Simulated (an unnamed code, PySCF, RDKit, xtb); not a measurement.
# CH2CuN: a search for the lowest isomer

Given the formula CH2CuN and nothing else, which arrangement of the atoms is the most stable in the gas at 298.15 K, and what are its properties?

The funnel: GFN2-xTB relaxations, single points with a density functional, relaxations at PBE0-D4/def2-TZVP, harmonic vibrations, and a last energy at a higher level. All values are calculated.

7 further runs of the same task are left out: 7 set aside as unsound or not needed.

### 1 Possible bonding patterns

A program enumerates the bonding patterns with one Lewis structure each (two rings at most, one unusual centre or charged pair), with their diastereomers. O–O, O–halogen and N–halogen bonds and N–N–N chains are not drawn. That gives 6 candidates.

| label | SMILES | spin |
| --- | --- | --- |
| c240 | N=[CH][Cu] | singlet |
| c834 | [NH2+]=[C-][Cu] | singlet |
| c878 | [CH-]=[NH+][Cu] | singlet |
| c882 | C=[N][Cu] | singlet |
| c933 | [CH]1=[NH+][Cu-]1 | singlet |
| c979 | C#[N+][CuH-] | singlet |

Candidates are built by distance geometry, with a force field where one applies, in up to four conformers (letters a to d). 10 starts with atoms placed at random are added, to find patterns that the rules miss.

### 2 Search with GFN2-xTB

All 16 starts are relaxed the same way. One of them, c240a (enumerated, embedded by distance geometry and UFF), in full:

Input file start.xyz:

```xyz
5
c240a
C     -0.164607    -0.759472    -0.612336
Cu    -0.899393    -1.611484     1.354649
N      0.446655     0.364500    -0.614179
H      0.589080     0.875117     0.271591
H     -0.326117    -1.289986    -1.533608
```

The run is started by

```
$ xtb start.xyz --gfn 2 --opt
```

The program printed, shortened:

```text
* xtb version 6.7.1
[...]
          :  # basis functions                  20          :
[...]
          :  # electrons                        22          :
[...]
          :  Hamiltonian                  GFN2-xTB          :
[...]
          :  net charge                          0          :
          :  unpaired electrons                  0          :
[...]
   *** convergence criteria satisfied after 12 iterations ***
[...]
   *** GEOMETRY OPTIMIZATION CONVERGED AFTER 10 ITERATIONS ***
[...]
   *** convergence criteria satisfied after 3 iterations ***
[...]
         ::                     SUMMARY                     ::
         :::::::::::::::::::::::::::::::::::::::::::::::::::::
         :: total energy              -9.863065110478 Eh    ::
         :: gradient norm              0.000138576228 Eh/a0 ::
         :: HOMO-LUMO gap              2.661001019423 eV    ::
         ::.................................................::
         :: SCC energy                -9.938941404638 Eh    ::
         :: -> isotropic ES            0.016399611488 Eh    ::
         :: -> anisotropic ES          0.004470311379 Eh    ::
         :: -> anisotropic XC          0.001682343301 Eh    ::
         :: -> dispersion             -0.001951811201 Eh    ::
         :: repulsion energy           0.075876294160 Eh    ::
         :: add. restraining           0.000000000000 Eh    ::
         :: total charge              -0.000000000000 e     ::
         :::::::::::::::::::::::::::::::::::::::::::::::::::::
[...]
        11        2.0000           -0.3158590              -8.5950 (HOMO)
        12                         -0.2180690              -5.9340 (LUMO)
[...]
     #   Z          covCN         q      C6AA      α(0)
     1   6          2.690    -0.048    29.178     8.840
     2  29          0.857     0.224   147.565    27.782
     3   7          1.770    -0.310    28.857     7.954
     4   1          0.859     0.111     1.698     2.041
     5   1          0.923     0.024     2.673     2.557
[...]
     #   Z sym  total        # sym  WBO       # sym  WBO       # sym  WBO
 ---------------------------------------------------------------------------
     1   6      3.900 --     3      1.983     5      0.964     2      0.953
     2  29      1.021 --     1      0.953
     3   7      3.014 --     1      1.983     4      0.965
     4   1      0.988 --     3      0.965
     5   1      0.999 --     1      0.964
 ---------------------------------------------------------------------------
[...]
molecular dipole:
                 x           y           z       tot (Debye)
 q only:       -0.495      -0.689       0.884
   full:       -0.963      -1.286       1.929       6.380
molecular quadrupole (traceless):
[...]
          | TOTAL ENERGY               -9.863065110478 Eh   |
          | GRADIENT NORM               0.000138576228 Eh/α |
          | HOMO-LUMO GAP               2.661001019423 eV   |
           -------------------------------------------------
[...]
```

### 3 The minima found

16 of the 16 relaxations converged; 6 ended on a minimum already found. 10 distinct structures remain:

| label | start | SMILES after | spin | energy (kcal/mol) | note |
| --- | --- | --- | --- | --- | --- |
| c060 | random and drawn | [CH][N][CuH] ‡ | singlet | 0.0 |  |
| c483 | random | [NH][C][CuH] ‡ | singlet | 8.1 |  |
| c463 | random | [C]1[NH][CuH]1 ‡ | singlet | 29.9 |  |
| c728 | random and drawn | C=[N][Cu] | singlet | 45.8 |  |
| c123 | random | [C][NH].[CuH] ‡ | singlet | 53.0 | fell apart |
| c933a | drawn | N=[CH][Cu] | singlet | 55.2 | bonds changed |
| c240a | drawn | N=[CH][Cu] | singlet | 58.1 |  |
| c834a | drawn | [NH2+]=[C-][Cu] | singlet | 98.1 |  |
| c188 | random | [CH2][Cu][N] ‡ | singlet | 156.2 |  |
| c503 | random | [C][Cu][NH2] ‡ | singlet | 157.6 |  |

‡ marks the bonded skeleton alone, with all bonds drawn single: no Lewis structure was assigned that passes a check against the bond lengths.

### 4 Second filter: single points

A choice of the minima (the low ones first, few conformers of a pattern, up to a cap) and the lowest that fell apart get a single point at r2SCAN-D4/def2-SVP on the tight-binding geometry, and one at HF/STO-3G for comparison. The lowest singlets are also tried as triplets at the same geometry (label ending in t). The first, c060:

Input file input.yaml:

```yaml
crystal:
  periodic: [false, false, false]
  atoms:
    - symbol: C
      position_ang: [0.299982, -0.408634, 1.311782]
    - symbol: Cu
      position_ang: [-0.911579, 1.131223, -0.699444]
    - symbol: N
      position_ang: [0.162264, 0.223781, 0.354402]
    - symbol: H
      position_ang: [-1.758411, 1.901147, -1.615519]
    - symbol: H
      position_ang: [0.508884, -0.995357, 2.162239]
basis:
  gaussian:
    orbitals: def2-SVP
hamiltonian:
  xc: {name: r2SCAN}
  dispersion: d4
scf:
  lower_state_search: off
```

The run is started by

```
$ dft run input.yaml --threads 2 --pin off --max-ram 4350MiB --events-out events.jsonl --progress --plain --runs-dir runs
```

The program printed, shortened:

```text
Warning: RAYON_NUM_THREADS=2 ignored (pool sized by the plan → 2); use --threads N
Functional definition: r2SCAN
  name "r2SCAN"
[...]
830 factors; their error is unknown
[...]
mean field -47188.87268075 eV, -1734.1590852509 hartree, gradient 5.6e-6 eV, S^2 0.000000; 0 other end points of the search recorded, 0 dependent functions left out
reference -47188.87269734 eV, -1734.1590858607 hartree; 22, 22 occupied and 47, 47 virtual orbitals, 830 factors
Total energy: -47188.89005145 eV, -1734.1597236123 hartree
Checks for a lower state left out: stability, starts, cluster_reference, orbital_swaps, neighbouring_geometries, increment
```

Wall time 0.96 s (2 threads of Arm Neoverse V2, shared host).

Relative energies in kcal/mol, each column from its lowest structure that stays in one piece:

| label | SMILES | spin | GFN2-xTB | HF/STO-3G | r2SCAN-D4/def2-SVP |
| --- | --- | --- | --- | --- | --- |
| c483 | [NH][C][CuH] ‡ | singlet | 8.1 | 53.5 | 0.0 |
| c060 | [CH][N][CuH] ‡ | singlet | 0.0 | 69.5 | 2.2 |
| c728 | C=[N][Cu] | singlet | 45.8 | 0.0 | 16.2 |
| c463 | [C]1[NH][CuH]1 ‡ | singlet | 29.9 | 68.9 | 26.0 |
| c728t | C=[N][Cu] | triplet | – | – | 35.0 |
| c123 | [C][NH].[CuH] ‡ | singlet | 53.0 | 70.0 | 44.0 |
| c483t | [NH][C][CuH] ‡ | triplet | – | – | 86.6 |
| c060t | [CH][N][CuH] ‡ | triplet | – | – | 91.6 |

‡ marks the bonded skeleton alone, with all bonds drawn single: no Lewis structure was assigned that passes a check against the bond lengths.

### 5 Relaxing the best candidates

3 candidates are relaxed at PBE0-D4/def2-TZVP (chosen among the lowest in one piece). The first, c483:

Input file input.yaml:

```yaml
crystal:
  periodic: [false, false, false]
  atoms:
    - symbol: C
      position_ang: [-0.250047, -0.273385, 0.076150]
    - symbol: Cu
      position_ang: [-0.321610, 0.367418, 1.749375]
    - symbol: N
      position_ang: [-0.197259, -0.691316, -1.011321]
    - symbol: H
      position_ang: [-0.158723, -1.045983, -1.938338]
    - symbol: H
      position_ang: [-0.378931, 0.901336, 3.142984]
basis:
  gaussian:
    orbitals: def2-TZVP
hamiltonian:
  xc: {name: PBE0}
  dispersion: d4
scf:
  lower_state_search: off
relax:
  f_tol: 0.003
```

The run is started by

```
$ dft run input.yaml --threads 2 --pin off --max-ram 4350MiB --events-out events.jsonl --progress --plain --runs-dir runs
```

The program printed, shortened:

```text
Warning: RAYON_NUM_THREADS=2 ignored (pool sized by the plan → 2); use --threads N
[...]
Functional definition: PBE0
  name "PBE0"
[...]
965 factors; their error is unknown
[...]
mean field -47190.44881373 eV, -1734.2170070696 hartree, gradient 5.7e-6 eV, S^2 0.000000; 0 other end points of the search recorded, 0 dependent functions left out
[...]
reference -47190.44884594 eV, -1734.2170082533 hartree; 22, 22 occupied and 97, 97 virtual orbitals, 965 factors
relax step   1: F+E_penalty+E_count = -47190.50953250 eV  Δ(F+E_penalty+E_count) = +0.000e0 eV  max|allowed force component| = 1.637e0 eV/Å  Δτ_max = 0.0000 Å  (17 SCF iters, accepted)
[...]
relax step   5: F+E_penalty+E_count = -47190.54869944 eV  Δ(F+E_penalty+E_count) = -6.903e-6 eV  max|allowed force component| = 7.430e-3 eV/Å  Δτ_max = 0.0006 Å  (24 SCF iters, accepted)
[...]
relax step   6: F+E_penalty+E_count = -47190.54871215 eV  Δ(F+E_penalty+E_count) = -1.272e-5 eV  max|allowed force component| = 2.368e-4 eV/Å  Δτ_max = 0.0020 Å  (24 SCF iters, accepted)
Total energy: -47190.54874440 eV, -1734.2206794538 hartree
Atom 0 at    -0.245793    -0.286141     0.044318 Å, force     0.000026     0.000005     0.000149 eV/Å
Atom 1 at    -0.321374     0.377801     1.776592 Å, force     0.000237    -0.000015    -0.000057 eV/Å
Atom 2 at    -0.198463    -0.700175    -1.035832 Å, force    -0.000175     0.000022    -0.000117 eV/Å
Atom 3 at    -0.157800    -1.056788    -1.966306 Å, force     0.000063    -0.000030    -0.000016 eV/Å
Atom 4 at    -0.383139     0.923373     3.200078 Å, force    -0.000152     0.000019     0.000040 eV/Å
Dipole moment:     0.061459    -0.540552    -1.410361 e Å
Checks for a lower state left out: stability, starts, cluster_reference, orbital_swaps, neighbouring_geometries, increment
```

It took 7.5 s on 2 threads of Arm Neoverse V2, shared host.

Energy change by step (eV): 0.0000, -0.0261, -0.0388, -0.0392, -0.0392, -0.0392.

After the run. Bond lengths: C1–Cu2 1.857 Å, C1–N3 1.158 Å, N3–H4 0.997 Å, Cu2–H5 1.526 Å. Angles: Cu2–C1–N3 180.0°, C1–Cu2–H5 180.0°, C1–N3–H4 180.0°.

### 6 After refinement

| label | spin | r2SCAN-D4/def2-SVP (kcal/mol) | PBE0-D4/def2-TZVP, relaxed (kcal/mol) | time |
| --- | --- | --- | --- | --- |
| c060 | singlet | 2.2 | 0.0 | 9.3 s |
| c483 | singlet | 0.0 | 4.7 | 7.5 s |
| c728 | singlet | 16.2 | 11.2 | 11 s |

c060: Bond lengths: C1–N3 1.143 Å, Cu2–N3 1.872 Å, Cu2–H4 1.505 Å, C1–H5 1.069 Å. Angles: C1–N3–Cu2 179.9°, N3–C1–H5 180.0°, N3–Cu2–H4 180.0°.

c483: Bond lengths: C1–Cu2 1.857 Å, C1–N3 1.158 Å, N3–H4 0.997 Å, Cu2–H5 1.526 Å. Angles: Cu2–C1–N3 180.0°, C1–Cu2–H5 180.0°, C1–N3–H4 180.0°.

c728: Bond lengths: C1–N3 1.255 Å, Cu2–N3 1.832 Å, C1–H4 1.101 Å, C1–H5 1.104 Å. Angles: C1–N3–Cu2 123.3°, N3–C1–H4 127.4°, N3–C1–H5 118.7°, H4–C1–H5 114.0°.

### 7 Are they minima? Harmonic frequencies

The lowest few in one piece go on as finalists. Harmonic vibrations at PBE0-D4/def2-TZVP test each finalist and give the zero-point energy and the thermal terms. The first, c060:

Input file input.yaml:

```yaml
crystal:
  periodic: [false, false, false]
  atoms:
    - {symbol: C, position_ang: [0.000000, 0.000000, -1.521910]}
    - {symbol: Cu, position_ang: [0.000000, 0.000000, 1.493368]}
    - {symbol: "N", position_ang: [0.000000, 0.000000, -0.378791]}
    - {symbol: H, position_ang: [0.000000, 0.000000, 2.998377]}
    - {symbol: H, position_ang: [0.000000, 0.000000, -2.591044]}
basis:
  gaussian:
    orbitals: def2-TZVP
hamiltonian:
  xc: pbe0
  dispersion: d4
scf:
  lower_state_search: "off"
phonons: {}
```

The run is started by

```
$ dft run input.yaml --threads 2 --pin off --max-ram 4350MiB --events-out events.jsonl --progress --plain --runs-dir runs
```

The program printed, shortened:

```text
Warning: RAYON_NUM_THREADS=2 ignored (pool sized by the plan → 2); use --threads N
[... 2 set-up lines as earlier in the session ...]
[...]
965 factors; their error is unknown
[...]
mean field -47190.68919593 eV, -1734.2258409525 hartree, gradient 3.5e-6 eV, S^2 0.000000; 0 other end points of the search recorded, 0 dependent functions left out
[...]
reference -47190.68922869 eV, -1734.2258421562 hartree; 22, 22 occupied and 97, 97 virtual orbitals, 965 factors
[...]
965 factors; their error is unknown
mean field -47190.68917742 eV, -1734.2258402724 hartree, gradient 8.5e-7 eV, S^2 0.000000; 0 other end points of the search recorded, 0 dependent functions left out
[...]
reference -47190.68921018 eV, -1734.2258414761 hartree; 22, 22 occupied and 97, 97 virtual orbitals, 965 factors
[...]
965 factors; their error is unknown
[...]
reference -47190.68911216 eV, -1734.2258378741 hartree; 22, 22 occupied and 97, 97 virtual orbitals, 965 factors
Total energy: -47190.75118697 eV, -1734.2281190811 hartree
Atom 0 at     0.000000     0.000000    -1.521910 Å, force    -0.000000    -0.000000     0.000079 eV/Å
Atom 1 at     0.000000     0.000000     1.493368 Å, force     0.000000     0.000000    -0.000072 eV/Å
Atom 2 at     0.000000     0.000000    -0.378791 Å, force     0.000000     0.000000     0.000105 eV/Å
Atom 3 at     0.000000     0.000000     2.998377 Å, force    -0.000000    -0.000000     0.000199 eV/Å
Atom 4 at     0.000000     0.000000    -2.591044 Å, force     0.000000    -0.000000    -0.000311 eV/Å
Dipole moment:    -0.000000     0.000000    -1.566170 e Å
Vibrations: 174.93 174.93 359.59 499.49 499.49 749.66 749.66 1885.91 2240.71 3455.34 cm⁻¹, zero-point energy 0.668876 eV
Checks for a lower state left out: stability, starts, cluster_reference, orbital_swaps, neighbouring_geometries, increment
```

It took 37 s on 2 threads of Arm Neoverse V2, shared host.

### 8 Zero-point energy and free-energy terms

At 298.15 K and 1 atm, ideal gas, rigid rotor and harmonic oscillator:

| label | SMILES | spin | point group | lowest mode (cm⁻¹) | zero-point (kcal/mol) | G − E (kcal/mol) |
| --- | --- | --- | --- | --- | --- | --- |
| c060 | [CH][N][CuH] ‡ | singlet | C∞v | 175 | 15.4 | -0.2 |
| c483 | [NH][C][CuH] ‡ | singlet | C∞v | 202 | 15.1 | -0.5 |
| c728 | C=[N][Cu] | singlet | Cs | 250 | 18.1 | 1.5 |

‡ marks the bonded skeleton alone, with all bonds drawn single: no Lewis structure was assigned that passes a check against the bond lengths.

### 9 Energies at the top level

Single points at CCSD(T)/def2-TZVPP on the refined geometries decide the order.

c060, CCSD(T)/def2-TZVPP:

Input file input.yaml:

```yaml
crystal:
  periodic: [false, false, false]
  atoms:
    - {symbol: C, position_ang: [0.000000, 0.000000, -1.521910]}
    - {symbol: Cu, position_ang: [0.000000, 0.000000, 1.493368]}
    - {symbol: N, position_ang: [0.000000, 0.000000, -0.378791]}
    - {symbol: H, position_ang: [0.000000, 0.000000, 2.998377]}
    - {symbol: H, position_ang: [0.000000, 0.000000, -2.591044]}
basis:
  gaussian: {orbitals: def2-TZVPP}
magnetization: {spin_polarized: false}
correlation: {method: ccsd_t, frozen_orbitals: {Cu: 5, C: 1, H: 0, "N": 1}}
```

The run is started by

```
$ dft run input.yaml --threads 2 --pin off --max-ram 4350MiB --events-out events.jsonl --progress --plain --runs-dir runs
```

The program printed, shortened:

```text
Warning: RAYON_NUM_THREADS=2 ignored (pool sized by the plan → 2); use --threads N
Functional definition: HF
  name "HF"
[...]
999 factors; integrals over basis functions are off by at most 1.3e-3 eV
[...]
mean field -47141.15047922 eV, -1732.4053266920 hartree, gradient 1.2e-6 eV, S^2 0.000000; 0 other end points of the search recorded, 0 dependent functions left out
7 core orbitals not correlated: weight in the atoms' cores, before any rotation towards them, 1.000 or more for the frozen orbitals, at most 0.000 for the correlated occupied ones
reference -47141.15047922 eV, -1732.4053266920 hartree; 15, 15 occupied and 132, 132 virtual orbitals, 999 factors
second order -34.03685096 eV of doubles, -0.00000000 eV of singles
cycle   1  -28.22171929 eV  change     5.8e0 eV  update   2.9e-1
[...]
cycle  17  -30.82126685 eV  change    1.5e-5 eV  update   2.3e-6
perturbative correction -1.23518500 eV, -0.0453922115 hartree
Total energy: -47173.20693107 eV, -1733.5833795687 hartree
```

It took 8.1 s on 2 threads of Arm Neoverse V2, shared host; peak memory 0.73 GiB.

### 10 c483 at CCSD(T)/def2-TZVPP

Input file input.yaml:

```yaml
crystal:
  periodic: [false, false, false]
  atoms:
    - {symbol: C, position_ang: [0.000000, 0.000000, -0.385257]}
    - {symbol: Cu, position_ang: [0.000000, 0.000000, 1.471435]}
    - {symbol: N, position_ang: [0.000000, 0.000000, -1.543009]}
    - {symbol: H, position_ang: [0.000000, 0.000000, -2.540309]}
    - {symbol: H, position_ang: [0.000000, 0.000000, 2.997140]}
basis:
  gaussian: {orbitals: def2-TZVPP}
correlation: {method: ccsd_t, frozen_orbitals: {Cu: 5, C: 1, H: 0, "N": 1}}
```

The run is started by

```
$ dft run input.yaml --threads 2 --pin off --max-ram 4350MiB --events-out events.jsonl --progress --plain --runs-dir runs
```

The program printed, shortened:

```text
Warning: RAYON_NUM_THREADS=2 ignored (pool sized by the plan → 2); use --threads N
[... 2 set-up lines as earlier in the session ...]
[...]
1005 factors; integrals over basis functions are off by at most 1.4e-3 eV
[...]
mean field -47140.81910994 eV, -1732.3931490956 hartree, gradient 1.4e-6 eV, S^2 0.000000; 0 other end points of the search recorded, 0 dependent functions left out
7 core orbitals not correlated: weight in the atoms' cores, before any rotation towards them, 1.000 or more for the frozen orbitals, at most 0.000 for the correlated occupied ones
reference -47140.81910994 eV, -1732.3931490956 hartree; 15, 15 occupied and 132, 132 virtual orbitals, 1005 factors
second order -34.11846170 eV of doubles, -0.00000000 eV of singles
cycle   1  -28.09849208 eV  change     6.0e0 eV  update   3.1e-1
[...]
cycle  15  -30.82914440 eV  change   -3.1e-5 eV  update   1.1e-5
perturbative correction -1.28848045 eV, -0.0473507831 hartree
Total energy: -47172.93673479 eV, -1733.5734500386 hartree
```

Run time: 7.8 s. Hardware: 2 threads of Arm Neoverse V2, shared host; peak memory 0.73 GiB.

### 11 Free energies and the winner

Energies in kcal/mol from c060; G adds the thermal terms to the CCSD(T)/def2-TZVPP energy. The columns left of the relaxed level are at the tight-binding geometries.

| label | SMILES | spin | GFN2-xTB | HF/STO-3G | r2SCAN-D4/def2-SVP | PBE0-D4/def2-TZVP | HF/def2-TZVPP | MP2/def2-TZVPP | CCSD(T)/def2-TZVPP | G | share at equilibrium | T1 |
| --- | --- | --- | --- | --- | --- | --- | --- | --- | --- | --- | --- | --- |
| c060 | [CH][N][CuH] ‡ | singlet | 0.0 | 0.0 | 0.0 | 0.0 | 0.0 | 0.0 | 0.0 | 0.0 | 100.0 % | 0.026 |
| c483 | [NH][C][CuH] ‡ | singlet | 8.1 | -15.9 | -2.2 | 4.7 | 7.6 | 5.8 | 6.2 | 5.8 | < 0.1 % | 0.027 |
| c728 | C=[N][Cu] | singlet | 45.8 | -69.5 | 14.0 | 11.2 | 9.1 | 23.7 | 17.1 | 18.8 | < 0.1 % | 0.040 |

‡ marks the bonded skeleton alone, with all bonds drawn single: no Lewis structure was assigned that passes a check against the bond lengths.

Lowest found: c060, `[CH][N][CuH]` ‡, a singlet of point group C∞v. Bond lengths: C1–N3 1.143 Å, Cu2–N3 1.872 Å, Cu2–H4 1.505 Å, C1–H5 1.069 Å. Angles: C1–N3–Cu2 180.0°, N3–C1–H5 180.0°, N3–Cu2–H4 180.0°.

```xyz
5

C     0.0000    0.0000   -1.5219
Cu    0.0000    0.0000    1.4934
N     0.0000    0.0000   -0.3788
H     0.0000    0.0000    2.9984
H     0.0000    0.0000   -2.5910
```

‡ marks the bonded skeleton alone, with all bonds drawn single: no Lewis structure was assigned that passes a check against the bond lengths.

### 12 Density, orbitals and dipole (PBE0/def2-TZVPD)

Input file input.yaml:

```yaml
crystal:
  periodic: [false, false, false]
  atoms:
    - symbol: C
      position_ang: [0.000000, 0.000000, -1.521910]
    - symbol: Cu
      position_ang: [0.000000, 0.000000, 1.493368]
    - symbol: "N"
      position_ang: [0.000000, 0.000000, -0.378791]
    - symbol: H
      position_ang: [0.000000, 0.000000, 2.998377]
    - symbol: H
      position_ang: [0.000000, 0.000000, -2.591044]
basis:
  gaussian:
    orbitals: def2-TZVPD
hamiltonian:
  xc: pbe0
output:
  forces: true
  orbitals: {seedname: orbitals}
```

The run is started by

```
$ dft run input.yaml --threads 2 --pin off --max-ram 4350MiB --events-out events.jsonl --progress --plain --runs-dir runs
```

The program printed, shortened:

```text
Warning: RAYON_NUM_THREADS=2 ignored (pool sized by the plan → 2); use --threads N
[... 2 set-up lines as earlier in the session ...]
[...]
1003 factors; their error is unknown
[...]
mean field -47190.71150526 eV, -1734.2266608053 hartree, gradient 2.1e-5 eV, S^2 0.000000; 0 other end points of the search recorded, 0 dependent functions left out
[...]
reference -47190.71153912 eV, -1734.2266620495 hartree; 22, 22 occupied and 118, 118 virtual orbitals, 1003 factors
Total energy: -47190.71153912 eV, -1734.2266620495 hartree
Atom 0 at     0.000000     0.000000    -1.521910 Å, force    -0.000000    -0.000000    -0.010290 eV/Å
Atom 1 at     0.000000     0.000000     1.493368 Å, force     0.000000     0.000000    -0.025013 eV/Å
Atom 2 at     0.000000     0.000000    -0.378791 Å, force    -0.000000     0.000000     0.016201 eV/Å
Atom 3 at     0.000000     0.000000     2.998377 Å, force    -0.000000    -0.000000     0.025686 eV/Å
Atom 4 at     0.000000     0.000000    -2.591044 Å, force     0.000000     0.000000    -0.006584 eV/Å
Dipole moment:     0.000000     0.000000    -1.575866 e Å
```

Run time: 2.2 s. Hardware: 2 threads of Arm Neoverse V2, shared host.

[end of part 1 of 2]
